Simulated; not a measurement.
# Al4Ga28O48 interface cell: relaxing cell and atoms and single point, part 2 of 2

The task, for Al4Ga28O48 interface cell: 2 runs in a chain (relaxing cell and atoms and single point).

DFT PBEsol, scalar-relativistic, plane waves, PAW, and further levels as typed in the inputs.

**3. Single point: PBE, mesh 2×6×1**

It takes the final geometry of step 2.

The input, input.yaml:

```yaml
crystal:
  lattice:
    - [12.2139998549, 0.0, -0.0018826363]
    - [0.0, 3.0371, 0.0]
    - [-5.5474267012, 0.0, 22.4740053719]
  atoms:
    - { symbol: Ga, position: [0.0909237904, 0.0, 0.1989000457] }
    - { symbol: Ga, position: [0.9078171262, 0.0, 0.0499424908] }
    - { symbol: Ga, position: [0.6566318419, 0.0, 0.0770704395] }
    - { symbol: Ga, position: [0.341129034, 0.0, 0.1707423699] }
    - { symbol: O, position: [0.1655629203, 0.0, 0.0262540063] }
    - { symbol: O, position: [0.8335564438, 0.0, 0.2222427697] }
    - { symbol: O, position: [0.1722555559, 0.0, 0.1399434602] }
    - { symbol: O, position: [0.8256254116, 0.0, 0.108298533] }
    - { symbol: O, position: [0.4941616614, 0.0, 0.0629490878] }
    - { symbol: O, position: [0.5038128112, 0.0, 0.1860484646] }
    - { symbol: Ga, position: [0.5911535472, 0.5, 0.1987714363] }
    - { symbol: Ga, position: [0.4066088739, 0.5, 0.0486586083] }
    - { symbol: Ga, position: [0.1581779309, 0.5, 0.0779535223] }
    - { symbol: Ga, position: [0.8402533714, 0.5, 0.1706267344] }
    - { symbol: O, position: [0.6631157336, 0.5, 0.0253448961] }
    - { symbol: O, position: [0.3334781888, 0.5, 0.2222452038] }
    - { symbol: O, position: [0.6721128336, 0.5, 0.1396375255] }
    - { symbol: O, position: [0.3262499339, 0.5, 0.1083224089] }
    - { symbol: O, position: [0.9952089782, 0.5, 0.062472618] }
    - { symbol: O, position: [0.0033568013, 0.5, 0.1856856501] }
    - { symbol: Ga, position: [0.0921828738, 0.0, 0.4500575092] }
    - { symbol: Ga, position: [0.9090762096, 0.0, 0.3010999543] }
    - { symbol: Ga, position: [0.658870966, 0.0, 0.3292576301] }
    - { symbol: Ga, position: [0.3433681581, 0.0, 0.4229295605] }
    - { symbol: O, position: [0.1664435562, 0.0, 0.2777572303] }
    - { symbol: O, position: [0.8344370797, 0.0, 0.4737459937] }
    - { symbol: O, position: [0.1743745884, 0.0, 0.391701467] }
    - { symbol: O, position: [0.8277444441, 0.0, 0.3600565398] }
    - { symbol: O, position: [0.4961871888, 0.0, 0.3139515354] }
    - { symbol: O, position: [0.5058383386, 0.0, 0.4370509122] }
    - { symbol: Ga, position: [0.5933911261, 0.5, 0.4513413917] }
    - { symbol: Ga, position: [0.4088464528, 0.5, 0.3012285637] }
    - { symbol: Ga, position: [0.1597466286, 0.5, 0.3293732656] }
    - { symbol: Ga, position: [0.8418220691, 0.5, 0.4220464777] }
    - { symbol: O, position: [0.6665218112, 0.5, 0.2777547962] }
    - { symbol: O, position: [0.3368842664, 0.5, 0.4746551039] }
    - { symbol: O, position: [0.6737500661, 0.5, 0.3916775911] }
    - { symbol: O, position: [0.3278871664, 0.5, 0.3603624745] }
    - { symbol: O, position: [0.9966431987, 0.5, 0.3143143499] }
    - { symbol: O, position: [0.0047910218, 0.5, 0.437527382] }
    - { symbol: Ga, position: [0.091407956, 0.0, 0.6987072064] }
    - { symbol: Ga, position: [0.9100384013, 0.0, 0.5524511963] }
    - { symbol: Al, position: [0.6589555841, 0.0, 0.5798625119] }
    - { symbol: Al, position: [0.3433745411, 0.0, 0.6722712081] }
    - { symbol: O, position: [0.1678786102, 0.0, 0.5289241376] }
    - { symbol: O, position: [0.8331342823, 0.0, 0.7225360134] }
    - { symbol: O, position: [0.180303807, 0.0, 0.6431839134] }
    - { symbol: O, position: [0.8218856225, 0.0, 0.6085476986] }
    - { symbol: O, position: [0.5020650123, 0.0, 0.5654597451] }
    - { symbol: O, position: [0.5001092919, 0.0, 0.685703456] }
    - { symbol: Ga, position: [0.5887023878, 0.5, 0.6990992638] }
    - { symbol: Ga, position: [0.4137800979, 0.5, 0.5535282526] }
    - { symbol: Ga, position: [0.1624154545, 0.5, 0.5802055834] }
    - { symbol: Ga, position: [0.8393081173, 0.5, 0.6711916689] }
    - { symbol: O, position: [0.6633496303, 0.5, 0.5309462816] }
    - { symbol: O, position: [0.3397482076, 0.5, 0.7213808904] }
    - { symbol: O, position: [0.670685573, 0.5, 0.6398272139] }
    - { symbol: O, position: [0.3311151574, 0.5, 0.6122159844] }
    - { symbol: O, position: [0.9982863116, 0.5, 0.5659895054] }
    - { symbol: O, position: [0.0032810651, 0.5, 0.6857818063] }
    - { symbol: Ga, position: [0.0899615987, 0.0, 0.9475488037] }
    - { symbol: Ga, position: [0.908592044, 0.0, 0.8012927936] }
    - { symbol: Al, position: [0.6566254589, 0.0, 0.8277287919] }
    - { symbol: Al, position: [0.3410444159, 0.0, 0.9201374881] }
    - { symbol: O, position: [0.1668657177, 0.0, 0.7774639866] }
    - { symbol: O, position: [0.8321213898, 0.0, 0.9710758624] }
    - { symbol: O, position: [0.1781143775, 0.0, 0.8914523014] }
    - { symbol: O, position: [0.819696193, 0.0, 0.8568160866] }
    - { symbol: O, position: [0.4998907081, 0.0, 0.814296544] }
    - { symbol: O, position: [0.4979349877, 0.0, 0.9345402549] }
    - { symbol: Ga, position: [0.5862199021, 0.5, 0.9464717474] }
    - { symbol: Ga, position: [0.4112976122, 0.5, 0.8009007362] }
    - { symbol: Ga, position: [0.1606918827, 0.5, 0.8288083311] }
    - { symbol: Ga, position: [0.8375845455, 0.5, 0.9197944166] }
    - { symbol: O, position: [0.6602517924, 0.5, 0.7786191096] }
    - { symbol: O, position: [0.3366503697, 0.5, 0.9690537184] }
    - { symbol: O, position: [0.6688848426, 0.5, 0.8877840156] }
    - { symbol: O, position: [0.329314427, 0.5, 0.8601727861] }
    - { symbol: O, position: [0.9967189349, 0.5, 0.8142181937] }
    - { symbol: O, position: [0.0017136884, 0.5, 0.9340104946] }
scf:
  occupations: { method: fixed }
  n_extra_bands: 4
output: {}
kpoints:
  mp_grid: { grid: [2, 6, 1] }
hamiltonian:
  xc: pbe
```

Started as:

```
dft run input.yaml --threads 8 --pin off --max-ram 23552MiB --backend cpu --events-out ev --progress --plain --runs-dir out
```

Output, shortened:

```text
Warning: RAYON_NUM_THREADS=8 ignored (pool sized by the plan → 8); use --threads N
scf.n_extra_bands = 4 over 332 filled bands (N_el = 664.0): the run solves 336 bands
[...]
Pseudopotentials: kind: paw
Pseudopotential: Ga, paw, valence charge 13, recommended cutoff 420 eV (normal), Ga.paw
Pseudopotential: O, paw, valence charge 6, recommended cutoff 420 eV (normal), O.paw
Pseudopotential: Al, paw, valence charge 3, recommended cutoff 420 eV (normal), Al.paw
Functional definition: PBE
[...]
Crystal: 80 atoms, lattice volume = 833.645 Å³
Basis set: ecut = 420 eV, 16195 PW (Γ)
Bands: 336, of which v1, the nominal top of the filled ones, is band 332 counted from 1 (331 counted from 0)
Symmetry: 4 space group operations
Space group: P2/m (ITA 10), of the structure as read, at distance tolerance 9.4e-5 Å
k-points: 8 of 12
[...]
SCF iter   1: F=—  HF=-135349.734371 eV  |F-HF|=—  |Δ(HF+E_count)|=         —  Δρ=1.24e-3  dr2=1.08e-2  ethr=1.77e-3  ⟨swp⟩=4.6  Hψ=9478  notcnv=0  defer=7
[...]
SCF iter   9: F=-135349.742016 eV  HF=-135349.742016 eV  |F-HF|=5.82e-11  |Δ(HF+E_count)|=   3.05e-8  Δρ=8.12e-7  dr2=6.32e-9  ethr=1.51e-11  ⟨swp⟩=3.0  Hψ=7119  notcnv=0
[...]
SCF converged after 9 iterations
Free energy (F): -135349.742016 eV
[...]
E sigma→0 (E₀):  -135349.742016 eV
Fermi energy:    7.988981 eV
[...]
```

Run time: 16 s. Hardware: 8 threads of Intel Xeon 6975P-C (Granite Rapids), shared host; peak memory 11 GiB.

**4. Summary of results**

What follows sums up all 2 parts.

| step | level | k mesh | energy (eV) | gap on the mesh (eV) | time |
| --- | --- | --- | --- | --- | --- |
| 2 | PBEsol | 1×4×1 | -133871.174 | 2.37 | 61 s |
| 3 | PBE | 2×6×1 | -135349.742 | n/a | 16 s |

Totals of different systems or levels have different zeros; only balanced differences at one level mean anything.

**Reading.** 

The gaps are Kohn-Sham values of a semilocal functional, not quasiparticle or optical gaps. Such gaps usually fall short of the measured ones.
